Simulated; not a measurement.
# KMgF3: a trial structure relaxed

Where does KMgF3 go from the start given, LaCoGe3 type (I4mm, No. 107)?

Method: DFT PBE, scalar-relativistic, plane waves, PAW.

1 further run of the same task is left out (set aside as unsound or not needed).

## Step 1: The structure to begin with

It takes space group I4mm (No. 107, tetragonal). The conventional cell has a = 3.803 Å, b = 3.803 Å, c = 8.627 Å, α = 90.00°, β = 90.00°, γ = 90.00°. K (site symmetry 4mm) is surrounded by 12 F at 2.75 to 2.97 Å and 5 Mg at 2.90 to 3.04 Å. Mg (site symmetry 4mm) has 5 F at 1.98 to 2.09 Å as nearest neighbours. Around F (site symmetry 4mm) lie 1 Mg at 1.98 Å and 4 K at 2.75 Å. Around F (site symmetry 2mm) lie 2 Mg at 2.09 Å and 4 K at 2.78 to 2.97 Å.

Structure file:

```xyz
5
Lattice="-1.9013 1.9013 4.3134 1.9013 -1.9013 4.3134 1.9013 1.9013 -4.3134" Properties=species:S:1:pos:R:3 pbc="T T T"
K     0.0000    0.0000    2.8995
Mg    0.0000    0.0000    0.0000
F     0.0000    0.0000    6.6444
F     0.0000    1.9013    0.8696
F     1.9013    0.0000    0.8696
```

## Step 2: A first look at the start

input.yaml

```yaml
crystal:
  lattice:
    - [-1.9013235216, 1.9013235216, 4.3134171044]
    - [1.9013235216, -1.9013235216, 4.3134171044]
    - [1.9013235216, 1.9013235216, -4.3134171044]
  atoms:
    - { symbol: K, position: [0.3361, 0.3361, 0.0] }
    - { symbol: Mg, position: [0.0, 0.0, 0.0] }
    - { symbol: F, position: [0.7702, 0.7702, 0.0] }
    - { symbol: F, position: [0.6008, 0.1008, 0.5] }
    - { symbol: F, position: [0.1008, 0.6008, 0.5] }
basis:
  ecutwfc: 420
kpoints:
  mp_grid: { grid: [6, 6, 6] }
hamiltonian:
  xc: pbe
scf:
  occupations: { method: gaussian, width: 0.1 }
  lower_state_search: "off"
output:
  forces: true
  stress: true
  eigenvalues: true
```

Run with:

```bash
$ dft run input.yaml --threads 1 --pin off --max-ram 2560MiB --backend cpu --events-out ev --progress --plain --runs-dir out
```

The program printed, cut to the lines that bear on the results:

```text
Warning: RAYON_NUM_THREADS=1 ignored (pool sized by the plan → 1); use --threads N
[...]
Pseudopotentials: kind: paw
Pseudopotential: K, paw, valence charge 9, recommended cutoff 420 eV (normal), K.paw
Pseudopotential: Mg, paw, valence charge 10, recommended cutoff 420 eV (normal), Mg.paw
Pseudopotential: F, paw, valence charge 7, recommended cutoff 420 eV (normal), F.paw
Functional definition: PBE
[...]
Crystal: 5 atoms, lattice volume = 62.373 Å³
Basis set: ecut = 420 eV, 1211 PW (Γ), exchange–correlation on 72×72×72 points (8 copies of the dense FFT grid, shifted against one another)
Bands: 25, of which v1, the nominal top of the filled ones, is band 20 counted from 1 (19 counted from 0)
Symmetry: 8 space group operations
[...]
SCF converged after 6 iterations
Free energy (F): -5891.457472 eV
[...]
E sigma→0 (E₀):  -5891.457472 eV
Fermi energy:    6.707346 eV
[...]
--- Forces (eV/Å), atoms counted from 1 ---
  atom   1  K      0.00000000     0.00000000    -0.45166176
  atom   2  Mg    -0.00000000     0.00000000     1.51000628
  atom   3  F     -0.00000000     0.00000000     4.01858104
  atom   4  F      0.00000000     0.00000000    -2.53841738
  atom   5  F     -0.00000000    -0.00000000    -2.53841738
[...]
--- Stress (GPa, compression-positive) ---
        7.394648      -0.000000       0.000000
       -0.000000       7.394648       0.000000
       -0.000000      -0.000000      -1.968296
  P = ⅓ Tr σ = 4.2737 GPa (42.737 kbar)
--- Band table (eV; the first three rows and the last of 30) ---
[... band rows left out ...]
[...]
```

Run time: 4.3 s. Hardware: 1 thread of Arm Neoverse V1, shared host; peak memory 0.35 GiB.

The probe gives pressure 4.3 GPa, largest force 4.02 eV/Å, gap on this mesh 4.92 eV. With stress or forces this large, a rough relaxation on a coarse mesh goes ahead of the careful one.

(Part 1 of 4 ends here.)
